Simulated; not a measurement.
# C₂H₅AlOS, SMILES C=[C](S)[AlH][OH]: energies of removing a hydrogen

Computed with an electronic-structure code through its Python package.

Interactive session:
```pycon
>>> import dft
>>> def single_point(molecule, charge=0, unpaired=0):
...     calc = (
...         molecule.calculation()
...         .basis(gaussian="cc-pVDZ")
...         .functional("r2scan0")
...     )
...     if charge:
...         calc = calc.charge(charge)
...     if unpaired:
...         calc = calc.spin("collinear", total=unpaired)
...     report = calc.run(threads=1, backend="cpu").report
...     if report["published_state_doubts"]:
...         print("  doubts:", report["published_state_doubts"])
...     return report["free_energy_ev"]
...
>>> def without(molecule, index):
...     rest = dft.Crystal.molecule()
...     for i, site in enumerate(molecule.cartesian_sites):
...         if i != index:
...             rest = rest.atom(site.symbol, site.position_ang)
...     return rest
...
>>> geometry = (
...     dft.Crystal.molecule()
...     .atom("C", (0.2794, 0.8426, 1.2759))
...     .atom("C", (-0.4991, 0.0186, 0.5541))
...     .atom("S", (-1.8058, -0.9486, 1.3374))
...     .atom("Al", (-0.1169, -0.2066, -1.3844))
...     .atom("O", (1.1105, 0.7517, -2.2492))
...     .atom("H", (1.0076, 1.4975, 0.7914))
...     .atom("H", (0.0828, 1.0137, 2.332))
...     .atom("H", (-0.8356, -1.9762, 1.6358))
...     .atom("H", (-1.0667, -1.2491, -2.1605))
...     .atom("H", (1.927, 0.2053, -2.1296))
... )
>>> whole = single_point(geometry, 0)
>>> hydrogen = single_point(dft.Crystal.molecule().atom("H", (0, 0, 0)), 0, 1)
>>> print(f"E(molecule) = {whole:.5f} eV, E(H) = {hydrogen:.5f} eV")
E(molecule) = -21630.33861 eV, E(H) = -13.58463 eV
>>> for index in [6, 7, 8]:
...     radical = single_point(without(geometry, index), 0, 1)
...     print(f"H{index}: homolysis {(radical + hydrogen - whole):.3f} eV")
...     anion = single_point(without(geometry, index), -1)
...     print(f"H{index}: loss of a proton {(anion - whole):.3f} eV")
...
H6: homolysis 4.771 eV
H6: loss of a proton 17.657 eV
H7: homolysis 3.315 eV
H7: loss of a proton 14.976 eV
H8: homolysis 3.555 eV
H8: loss of a proton 16.750 eV
```

Notes:
- Total energies depend on the basis set; only differences at equal settings carry meaning.
- The geometry is a force-field or estimated start, not a minimum of this method, and the basis set is short of its limit. All parts are taken at fixed geometry, without zero-point energy.
- The expectation value of S² is noticeably off S(S+1) in at least one run, so that state is spin-contaminated.
- Anions want diffuse functions, which this basis lacks.
- Run time: 2.1 min on 1 thread of Arm Neoverse V1 (shared host), peak memory 0.41 GiB.
